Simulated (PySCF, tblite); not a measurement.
**C₆H₁₃BGeO: geometry, infrared bands and NMR shifts**

Wanted: the infrared bands and NMR shifts of C₆H₁₃BGeO (`C=C1OB(C)C[C@@H]1[GeH2][CH3]`), by calculation.

The runs use tblite 0.8.0 and PySCF 2.14.0, with density-fitted response routines of our own; the level of theory stands in each step. All values are computed, except where a source is named. Atoms are numbered from 0 throughout.

**1. Starting geometry**

22 atoms, charge 0, multiplicity 1; geometry from: force field or distance geometry start.

Bonds of the start (Å): C0–C1 1.30, C1–O2 1.40, O2–B3 1.49, B3–C4 1.59, B3–C5 1.59, C5–C6 1.52, C6–Ge7 1.88, Ge7–C8 1.91, C6–C1 1.49, C0–H9 1.07, C0–H10 1.11, C4–H11 1.13, C4–H12 1.11, C4–H13 1.12, C5–H14 1.13, C5–H15 1.10, C6–H16 1.12, Ge7–H17 1.57, Ge7–H18 1.56, C8–H19 1.13, C8–H20 1.12, C8–H21 1.09.

**2. Geometry optimisation with GFN2-xTB**

What the job is given:

```
{"job": {"kind": "relax", "xc": "GFN2-xTB", "basis": "xTB"}, "charge": 0, "multiplicity": 1}
C      0.282400     2.308800    -0.077200
C     -0.398800     1.209300    -0.225800
O     -1.788600     1.095100    -0.101400
B     -2.126100    -0.267100     0.384400
C     -3.385500    -1.189000     0.085800
C     -0.685900    -0.910600     0.603000
C      0.044300    -0.180100    -0.513700
Ge     1.890100    -0.507700    -0.686000
C      3.085200     0.534300     0.379200
H      1.351100     2.386100    -0.158800
H     -0.239300     3.260600     0.142900
H     -3.955000    -1.436600     1.024200
H     -4.075600    -0.735400    -0.656400
H     -3.071300    -2.174100    -0.331700
H     -0.281800    -0.623100     1.615600
H     -0.702300    -2.001500     0.471400
H     -0.501900    -0.480200    -1.445900
H      2.260300    -0.363900    -2.205400
H      2.150800    -2.019700    -0.378600
H      3.965000    -0.125600     0.626800
H      3.508200     1.336400    -0.273100
H      2.664000     0.903300     1.319200
```

On the command line:

```sh
OMP_NUM_THREADS=1 python probes_run.py task.json out
```

This one command runs all jobs of the session in turn.

The log of the run:

```text
step      E/eV     max force
  0    -725.42219    2.661
  1    -725.77585    1.834
  2    -725.90852    1.123
  3    -725.97018    0.559
  4    -726.04015    0.584
  5    -726.07204    0.468
  6    -726.11710    0.464
  7    -726.14067    0.347
  8    -726.15873    0.255
  9    -726.17185    0.300
 10    -726.18412    0.332
 11    -726.19477    0.319
 12    -726.20672    0.276
 13    -726.22244    0.286
 14    -726.24257    0.288
 15    -726.26263    0.297
 16    -726.27899    0.254
 17    -726.29447    0.285
 18    -726.31152    0.296
 19    -726.32678    0.241
 20    -726.33822    0.214
 21    -726.34774    0.200
 22    -726.35918    0.281
 23    -726.37352    0.319
 24    -726.38701    0.285
 25    -726.39619    0.202
 26    -726.40270    0.255
 27    -726.41051    0.276
 28    -726.42101    0.293
 29    -726.43140    0.304
 30    -726.43885    0.189
 31    -726.44435    0.207
 32    -726.45002    0.245
 33    -726.45694    0.213
 34    -726.46629    0.217
 35    -726.47430    0.242
 36    -726.48618    0.333
 37    -726.50077    0.323
 38    -726.51496    0.233
 39    -726.52462    0.188
 40    -726.53087    0.167
 41    -726.53615    0.176
 42    -726.54175    0.215
 43    -726.54820    0.183
 44    -726.55590    0.134
 45    -726.55980    0.132
 46    -726.56451    0.143
 47    -726.56778    0.143
 48    -726.57130    0.144
 49    -726.57480    0.148
 50    -726.57894    0.234
 51    -726.58375    0.239
 52    -726.58935    0.169
 53    -726.59550    0.184
 54    -726.60203    0.185
 55    -726.60882    0.291
 56    -726.61529    0.278
 57    -726.62167    0.174
 58    -726.62686    0.219
 59    -726.63197    0.197
 60    -726.63712    0.215
 61    -726.64249    0.165
 62    -726.64709    0.160
 63    -726.65179    0.185
 64    -726.65689    0.171
 65    -726.66422    0.213
 66    -726.67315    0.198
 67    -726.68252    0.215
 68    -726.68879    0.245
 69    -726.69569    0.193
 70    -726.70032    0.119
 71    -726.70323    0.106
 72    -726.70544    0.126
 73    -726.70895    0.125
 74    -726.71213    0.191
 75    -726.71516    0.124
 76    -726.71813    0.104
 77    -726.72081    0.102
 78    -726.72272    0.086
 79    -726.72449    0.089
 80    -726.72612    0.088
 81    -726.72827    0.137
 82    -726.73063    0.150
 83    -726.73342    0.134
 84    -726.73579    0.102
 85    -726.73810    0.101
 86    -726.73964    0.112
 87    -726.74216    0.113
 88    -726.74393    0.078
 89    -726.74483    0.052
 90    -726.74529    0.083
 91    -726.74597    0.070
 92    -726.74713    0.074
 93    -726.74941    0.082
 94    -726.75064    0.092
 95    -726.75201    0.084
 96    -726.75337    0.091
 97    -726.75513    0.103
 98    -726.75658    0.102
 99    -726.75781    0.128
100    -726.75918    0.094
101    -726.76062    0.065
102    -726.76194    0.070
103    -726.76374    0.074
104    -726.76542    0.074
105    -726.76684    0.071
106    -726.76796    0.089
107    -726.76869    0.145
108    -726.77016    0.084
109    -726.77169    0.079
110    -726.77329    0.108
111    -726.77472    0.087
112    -726.77649    0.093
113    -726.77842    0.116
114    -726.77985    0.072
115    -726.78093    0.063
116    -726.78174    0.079
117    -726.78261    0.060
118    -726.78355    0.080
119    -726.78474    0.084
120    -726.78617    0.066
121    -726.78722    0.068
122    -726.78801    0.071
123    -726.78889    0.072
124    -726.78973    0.080
125    -726.79042    0.068
126    -726.79099    0.053
127    -726.79166    0.052
128    -726.79251    0.068
129    -726.79367    0.066
130    -726.79471    0.060
131    -726.79551    0.067
132    -726.79619    0.070
133    -726.79702    0.069
134    -726.79806    0.062
135    -726.79908    0.065
136    -726.79998    0.061
137    -726.80077    0.076
138    -726.80161    0.061
139    -726.80240    0.053
140    -726.80303    0.059
141    -726.80343    0.042
142    -726.80373    0.037
143    -726.80398    0.036
144    -726.80420    0.034
145    -726.80443    0.033
146    -726.80471    0.034
147    -726.80507    0.039
148    -726.80552    0.056
149    -726.80612    0.061
150    -726.80686    0.060
151    -726.80769    0.065
152    -726.80849    0.068
153    -726.80927    0.063
154    -726.81004    0.064
155    -726.81097    0.065
156    -726.81186    0.057
157    -726.81250    0.051
158    -726.81281    0.043
159    -726.81304    0.024
160    -726.81318    0.027
161    -726.81329    0.026
162    -726.81339    0.024
163    -726.81349    0.024
164    -726.81357    0.020
165    -726.81366    0.022
166    -726.81376    0.026
167    -726.81388    0.030
168    -726.81400    0.026
169    -726.81410    0.017
170    -726.81419    0.017
171    -726.81426    0.020
172    -726.81432    0.017
173    -726.81437    0.018
174    -726.81442    0.018
175    -726.81447    0.020
176    -726.81453    0.019
177    -726.81460    0.021
178    -726.81465    0.018
179    -726.81472    0.020
180    -726.81481    0.022
181    -726.81494    0.026
182    -726.81511    0.031
183    -726.81534    0.039
184    -726.81561    0.045
185    -726.81591    0.052
186    -726.81622    0.050
187    -726.81651    0.039
188    -726.81670    0.043
189    -726.81681    0.050
190    -726.81702    0.023
191    -726.81709    0.012
192    -726.81716    0.016
193    -726.81720    0.016
194    -726.81725    0.014
195    -726.81730    0.014
196    -726.81735    0.016
197    -726.81740    0.017
198    -726.81745    0.019
199    -726.81751    0.020
200    -726.81755    0.016
201    -726.81760    0.012
202    -726.81763    0.011
203    -726.81766    0.013
204    -726.81770    0.016
205    -726.81775    0.015
206    -726.81780    0.014
207    -726.81784    0.013
208    -726.81786    0.010
209    -726.81789    0.010
210    -726.81792    0.014
211    -726.81794    0.012
212    -726.81796    0.009
```

Step by step: (not every step is listed)

| step | energy from step 0 (eV) | largest force (eV/Å) |
| --- | --- | --- |
| 0 | 0.0000 | 2.6613 |
| 1 | -0.3537 | 1.8340 |
| 2 | -0.4863 | 1.1228 |
| 3 | -0.5480 | 0.5590 |
| 4 | -0.6180 | 0.5844 |
| 5 | -0.6499 | 0.4679 |
| 6 | -0.6949 | 0.4639 |
| 7 | -0.7185 | 0.3469 |
| 8 | -0.7365 | 0.2548 |
| 27 | -0.9883 | 0.2756 |
| 46 | -1.1423 | 0.1433 |
| 65 | -1.2420 | 0.2126 |
| 84 | -1.3136 | 0.1024 |
| 103 | -1.3415 | 0.0741 |
| 122 | -1.3658 | 0.0710 |
| 141 | -1.3812 | 0.0417 |
| 160 | -1.3910 | 0.0269 |
| 179 | -1.3925 | 0.0202 |
| 198 | -1.3953 | 0.0189 |
| 207 | -1.3957 | 0.0126 |
| 208 | -1.3957 | 0.0101 |
| 209 | -1.3957 | 0.0103 |
| 210 | -1.3957 | 0.0145 |
| 211 | -1.3958 | 0.0124 |
| 212 | -1.3958 | 0.0088 |

Distances of close pairs at the start and the end, largest changes first:

```csv
bond,before (Å),after (Å),change (Å)
O2–B3,1.485,1.350,-0.136
C6–Ge7,1.883,1.998,+0.115
Ge7–H17,1.570,1.509,-0.062
Ge7–C8,1.910,1.967,+0.057
Ge7–H18,1.565,1.514,-0.051
C8–H19,1.127,1.087,-0.041
C4–H11,1.125,1.088,-0.037
C5–H14,1.128,1.093,-0.035
```

The end geometry stands in the next job.

**3. Vibrational analysis with GFN2-xTB**

What the job is given:

```
{"job": {"kind": "ir", "xc": "GFN2-xTB", "basis": "xTB"}, "charge": 0, "multiplicity": 1}
C      0.045450     2.199828    -1.641702
C     -0.289960     1.061311    -1.052405
O     -1.229138     1.007124    -0.053314
B     -1.528011    -0.264428     0.285811
C     -2.553282    -0.596142     1.439265
C     -0.705828    -1.269911    -0.645494
C      0.284985    -0.301322    -1.308156
Ge     2.063721    -0.367525    -0.400494
C      1.891761     0.120462     1.497686
H      0.783584     2.210390    -2.422929
H     -0.418277     3.131390    -1.372726
H     -2.061269    -1.116481     2.258952
H     -3.016316     0.298523     1.845726
H     -3.344398    -1.255817     1.089685
H     -0.205864    -2.088974    -0.123120
H     -1.353529    -1.732265    -1.395025
H      0.408138    -0.472495    -2.377790
H      3.026106     0.563130    -1.095766
H      2.633643    -1.764103    -0.528034
H      2.854241     0.094816     2.001423
H      1.484866     1.124666     1.586074
H      1.218967    -0.562791     2.010700
```

The log of the run:

```text
mode    cm-1     km/mol
  1      39.2      0.76
  2      40.3      0.16
  3      53.9      0.51
  4     103.6      0.30
  5     129.3      0.25
  6     136.9      0.27
  7     152.1      1.36
  8     216.4      0.96
  9     237.0      1.32
 10     355.8      1.67
 11     367.7      3.91
 12     409.8     28.16
 13     477.9      7.71
 14     530.7      5.18
 15     586.0     38.08
 16     594.0     14.56
 17     601.8     28.16
 18     644.2     10.52
 19     687.2    179.05
 20     710.6      1.54
 21     743.9     14.51
 22     791.0     35.02
 23     800.6    233.69
 24     823.3     73.01
 25     826.4     89.59
 26     833.0     76.65
 27     845.2      8.22
 28     891.7     84.54
 29     907.0     13.01
 30     950.1     21.34
 31    1046.7      5.08
 32    1064.7     19.38
 33    1125.6     56.06
 34    1148.1     46.71
 35    1171.6     47.82
 36    1217.1    168.94
 37    1241.7    105.56
 38    1280.4    276.10
 39    1327.2      5.97
 40    1381.1      6.41
 41    1389.3     30.06
 42    1455.8      0.23
 43    1458.4      0.35
 44    1470.7      6.65
 45    1488.2      2.29
 46    1490.4      0.61
 47    1709.9     79.73
 48    1893.2    349.05
 49    1973.1    524.60
 50    2940.1     35.27
 51    2951.9     38.19
 52    2967.3     41.97
 53    3010.5     23.48
 54    3016.4     23.66
 55    3018.0     30.99
 56    3019.4     14.12
 57    3033.5     24.25
 58    3051.2     24.92
 59    3118.8      6.75
 60    3154.8     29.44
```

Which atoms move in the most intense modes:

```
cm⁻¹  km/mol                                  atoms
 687   179.1   C1 23 %, H18 18 %, C6 16 %, H17 11 %
 801   233.7  H19 27 %, H17 13 %, H18 12 %, C8 10 %
 826    89.6                     H17 33 %, H18 23 %
1217   168.9                      C1 46 %, H16 17 %
1242   105.6   H16 20 %, B3 15 %, H15 15 %, C6 14 %
1280   276.1                       B3 51 %, O2 15 %
1893   349.1                     H18 71 %, H17 27 %
1973   524.6                     H17 71 %, H18 27 %
```

**4. NMR shieldings: PBE0/pcSseg-1**

The job, as its differences from that of step 3:

```diff
@@ -1,2 +1,2 @@
-{"job": {"kind": "ir", "xc": "GFN2-xTB", "basis": "xTB"}, "charge": 0, "multiplicity": 1}
+{"job": {"kind": "nmr", "xc": "PBE0", "basis": "pcSseg-1"}, "charge": 0, "multiplicity": 1}
 C      0.045450     2.199828    -1.641702
```

Level: GIAO PBE0/pcSseg-1 NMR shielding, non-relativistic, gas phase.

The log of the run:

```text
coarse grid: 80992 points
cycle   1  E = -2412.5142753211  dE =  4.165e-01  |g| = 1.088e+00  |ddm| = 4.296e+00
cycle   2  E = -2412.4296159196  dE =  8.466e-02  |g| = 1.245e+00  |ddm| = 1.463e+00
cycle   3  E = -2412.6558635914  dE = -2.262e-01  |g| = 1.815e-01  |ddm| = 9.660e-01
cycle   4  E = -2412.6610246943  dE = -5.161e-03  |g| = 7.146e-02  |ddm| = 1.646e-01
cycle   5  E = -2412.6618817086  dE = -8.570e-04  |g| = 1.058e-02  |ddm| = 5.575e-02
cycle   6  E = -2412.6619038267  dE = -2.212e-05  |g| = 4.373e-03  |ddm| = 1.307e-02
cycle   7  E = -2412.6619081988  dE = -4.372e-06  |g| = 1.410e-03  |ddm| = 5.071e-03
final grid: 172544 points
cycle   8  E = -2412.6619239884  dE =  7.648e-07  |g| = 2.348e-03  |ddm| = 4.273e-03
cycle   9  E = -2412.6619210280  dE =  2.960e-06  |g| = 4.168e-03  |ddm| = 5.693e-03
cycle  10  E = -2412.6619253496  dE = -4.322e-06  |g| = 1.825e-04  |ddm| = 3.684e-03
cycle  11  E = -2412.6619253565  dE = -6.874e-09  |g| = 3.355e-05  |ddm| = 1.643e-04
cycle  12  E = -2412.6619253567  dE = -1.755e-10  |g| = 8.700e-06  |ddm| = 3.377e-05
converged SCF energy = -2412.6619253567

GIAO shielding tensors (ppm)
atom      isotropic    diamagn.    paramagn.     s11        s22        s33       span
  0 C       95.178     254.286    -159.108      0.468    122.120    162.948    162.480
  1 C        8.152     257.817    -249.665    -98.783     52.771     70.468    169.251
  2 O       52.475     396.179    -343.704   -106.354     12.891    250.889    357.242
  3 B       43.649     192.262    -148.613     -8.645     52.313     87.280     95.926
  4 C      184.472     253.173     -68.702    166.338    189.160    197.917     31.579
  5 C      161.683     255.345     -93.662    147.818    155.372    181.858     34.041
  6 C      156.540     253.806     -97.267    138.473    153.257    177.889     39.415
  7 Ge    1441.859    2756.205   -1314.345   1366.968   1419.092   1539.519    172.551
  8 C      198.698     252.134     -53.437    193.652    196.110    206.331     12.679
  9 H       27.308      31.885      -4.577     24.445     25.204     32.275      7.830
 10 H       26.844      30.578      -3.734     23.661     24.750     32.120      8.459
 11 H       31.203      31.030       0.173     27.178     29.783     36.648      9.470
 12 H       30.962      30.048       0.914     26.290     29.027     37.569     11.279
 13 H       31.142      28.710       2.432     26.945     28.873     37.610     10.665
 14 H       30.452      33.713      -3.261     25.273     31.099     34.986      9.714
 15 H       30.068      31.797      -1.730     24.516     28.150     37.538     13.022
 16 H       28.944      33.944      -5.000     24.824     26.946     35.063     10.239
 17 H       27.786      30.729      -2.943     21.049     22.699     39.611     18.562
 18 H       27.668      30.408      -2.740     21.200     22.297     39.508     18.308
 19 H       31.615      28.548       3.067     25.725     27.666     41.453     15.728
 20 H       31.483      32.057      -0.574     25.933     29.986     38.531     12.598
 21 H       31.820      32.541      -0.721     26.066     30.382     39.013     12.947
```

It took 2.3 min on 1 thread of Arm Neoverse N1, shared host; peak memory 1.2 GiB.

Shifts follow as δ = σ(reference) − σ, with reference shieldings (ppm) from runs at the same level and on the same kind of geometry: 1H TMS 31.72, 13C TMS 186.9, 17O H2O 336.1, 11B BF3·OEt2 100.1, 73Ge GeMe4 1331. The references are single molecules in the gas phase, so shifts against H2O, NH3, PH3, H3PO4 or CFCl3 are not on the usual liquid scales and can be off by tens of ppm. Atoms listed in one row are averaged.

```csv
atoms,environment,σ (ppm),δ (ppm)
C1,alkene carbon bearing oxygen,8.2,178.8
C0,β carbon of an enol-ether or enamine type C=C,95.2,91.7
C6,allylic sp3 CH bonded to Ge,156.5,30.4
C5,sp3 CH2 bonded to B,161.7,25.2
C4,methyl carbon bonded to B,184.5,2.5
C8,methyl carbon bonded to Ge,198.7,-11.8
H10,hydrogen on a β carbon of an enol-ether or enamine type C=C,26.84,4.87
H9,hydrogen on a β carbon of an enol-ether or enamine type C=C,27.31,4.41
H18,hydrogen on a germanium bonded to 2 C,27.67,4.05
H17,hydrogen on a germanium bonded to 2 C,27.79,3.93
H16,hydrogen on an allylic sp3 CH bonded to Ge,28.94,2.77
H15,hydrogen on an sp3 CH2 bonded to B,30.07,1.65
H14,hydrogen on an sp3 CH2 bonded to B,30.45,1.26
"H11, H12, H13",hydrogen on a methyl carbon bonded to B,31.10,0.61
"H19, H20, H21",hydrogen on a methyl carbon bonded to Ge,31.64,0.08
O2,"oxygen bonded to C, B, in a 5-membered ring",52.5,283.6
B3,"boron bonded to 2 C, O, in a 5-membered ring",43.6,56.4
Ge7,"germanium bonded to 2 C, 2 H",1442,-111
```

The run also stored atomic charges by several schemes (e):

| atoms | Mulliken | IAO | Hirshfeld | ESP fit |
| --- | --- | --- | --- | --- |
| C0 | -0.12 | -0.41 | -0.15 | -0.68 |
| C1 | 0.07 | 0.21 | 0.07 | 0.36 |
| O2 | -0.42 | -0.33 | -0.14 | -0.44 |
| B3 | 0.55 | 0.42 | 0.23 | 0.78 |
| C4 | -0.52 | -0.59 | -0.20 | -0.80 |
| C5 | -0.39 | -0.43 | -0.15 | -0.57 |
| C6 | -0.50 | -0.36 | -0.11 | -0.11 |
| Ge7 | 0.41 | 0.64 | 0.34 | 0.46 |
| C8 | -0.55 | -0.68 | -0.20 | -0.50 |

Mayer bond orders: C0–C1 1.94, C1–O2 0.91, O2–B3 1.22, B3–C4 1.07, B3–C5 0.94, C5–C6 1.00, C6–Ge7 0.85, Ge7–C8 1.01, C6–C1 0.95.

Ring of atoms C1, O2, B3, C5, C6: NICS(0) -2.0, NICS(1) -3.2, NICS(1)zz -6.2 ppm (means of both faces).

Orbitals, density, ELF and potential are computed afterwards from the orbital file.

Frontier orbitals at PBE0/pcSseg-1, with the share of their density that lies nearest to each atom:

```
orbital  energy (eV)                          lies on
   HOMO        -6.62         C0 36 %; C1 19 %; C6 8 %
   LUMO         0.05  B3 39 %; C0, C1 about 11 % each
```

ELF in a plane through or near 5 of the atoms.

Values, 10 rows by 14 columns:
```
0.00 0.00 0.00 0.00 0.00 0.00 0.00 0.00 0.00 0.00 0.00 0.00 0.00 0.00
0.00 0.00 0.00 0.00 0.01 0.05 0.11 0.01 0.00 0.00 0.00 0.00 0.00 0.00
0.00 0.00 0.00 0.11 0.99 0.83 0.71 0.31 0.00 0.00 0.00 0.00 0.00 0.00
0.00 0.00 0.00 0.05 0.98 0.72 0.89 0.43 0.49 0.08 0.01 0.00 0.00 0.00
0.00 0.00 0.05 0.37 0.02 0.09 0.59 0.54 0.86 0.44 0.38 0.41 0.06 0.00
0.00 0.00 0.90 1.00 0.77 0.22 0.11 0.04 0.16 0.92 0.59 0.71 0.14 0.00
0.00 0.00 0.14 0.48 0.32 0.75 0.59 0.25 0.01 0.63 1.00 0.52 0.01 0.00
0.00 0.00 0.00 0.00 0.12 0.49 0.80 0.99 0.02 0.01 0.35 0.02 0.00 0.00
0.00 0.00 0.00 0.00 0.04 0.14 0.04 0.12 0.00 0.00 0.00 0.00 0.00 0.00
0.00 0.00 0.00 0.00 0.00 0.00 0.00 0.00 0.00 0.00 0.00 0.00 0.00 0.00
```
The map spans 12.6 Å across and 10.8 Å up, centred on the molecule. Atoms in the plane (x, y in Å): C1 (-0.4, 1.4), B3 (1.5, 0.4), C4 (3.0, -0.2), H9 (-2.2, 2.5), H11 (3.0, -1.3).

log10 of the density (e/Å³) in the same plane.

Ten even steps from ' ' (-4.0) to '@' (1.5):
```
                                                        
                  ..........                            
              ..::::------::::..                        
            ..--============--::..                      
          ..::==++******++++==--::....                  
          ..--++**######****++====--::....              
          ..--==****########****++++==--::::::..        
        ..::::====++**##@@@@######**++======--::::      
      ..::----======++**##########********++++==--..    
      ::--==++++++++++++**++++**##%%########**++--::    
      ::--++************++==++++****####@@##**++--::    
      ::--==++******##**++========++**####**++==--..    
      ..::--==++++**####**++++==--==++**##**==--::..    
      ....::--==++****##****++==----==++++==--::..      
          ..::--==++********++==::::::----::::..        
            ..--====++++++++==--::..........            
              ::--------------::..                      
                ..::::::::....                          
                                                        
                                                        
```
The map spans 12.6 Å across and 10.8 Å up, centred on the molecule. Atoms in the plane (x, y in Å): C1 (-0.4, 1.4), B3 (1.5, 0.4), C4 (3.0, -0.2), H9 (-2.2, 2.5), H11 (3.0, -1.3).

On the surface of density 0.002 e/bohr³ the electrostatic potential runs from -1.07 V near O2 to 0.86 V near B3.

**5. Summary of results**

```
                                                              quantity                                                     value
                             strongest single infrared mode (GFN2-xTB)                                     1973 cm⁻¹, 525 km/mol
                                          zero-point energy (GFN2-xTB)                                            107.4 kcal/mol
                                13C shifts against TMS (PBE0/pcSseg-1)                   178.8, 91.7, 30.4, 25.2, 2.5, -11.8 ppm
1H shifts against TMS (PBE0/pcSseg-1, means over atoms taken as alike)  4.87, 4.41, 4.05, 3.93, 2.77, 1.65, 1.26, 0.61, 0.08 ppm
                                17O shifts against H2O (PBE0/pcSseg-1)                                                 283.6 ppm
                           11B shifts against BF3·OEt2 (PBE0/pcSseg-1)                                                  56.4 ppm
                             73Ge shifts against GeMe4 (PBE0/pcSseg-1)                                                  -111 ppm
                                 surface potential, least and greatest                                        -1.07 V and 0.86 V
```

**Reading.** Relaxing lowered the energy by 1.396 eV in 212 steps; the close pair that moved most is O2–B3, from 1.485 to 1.350 Å. No mode is imaginary among the 60: a minimum at this level. The strongest single mode, at 1973 cm⁻¹, moves mainly H17. Unscaled tight-binding wavenumbers are off by several per cent, some by more. Its intensities can rank the bands wrongly. The most deshielded carbon is C1 (alkene carbon bearing oxygen), at 178.8 ppm: an sp2 carbon further deshielded by the attached heteroatom. At PBE0/pcSseg-1: Shielding is most anisotropic at O2 (span 357 ppm, paramagnetic term -344 ppm). Spin-orbit coupling is left out, which matters for shieldings and couplings at and beside the heavy atoms.
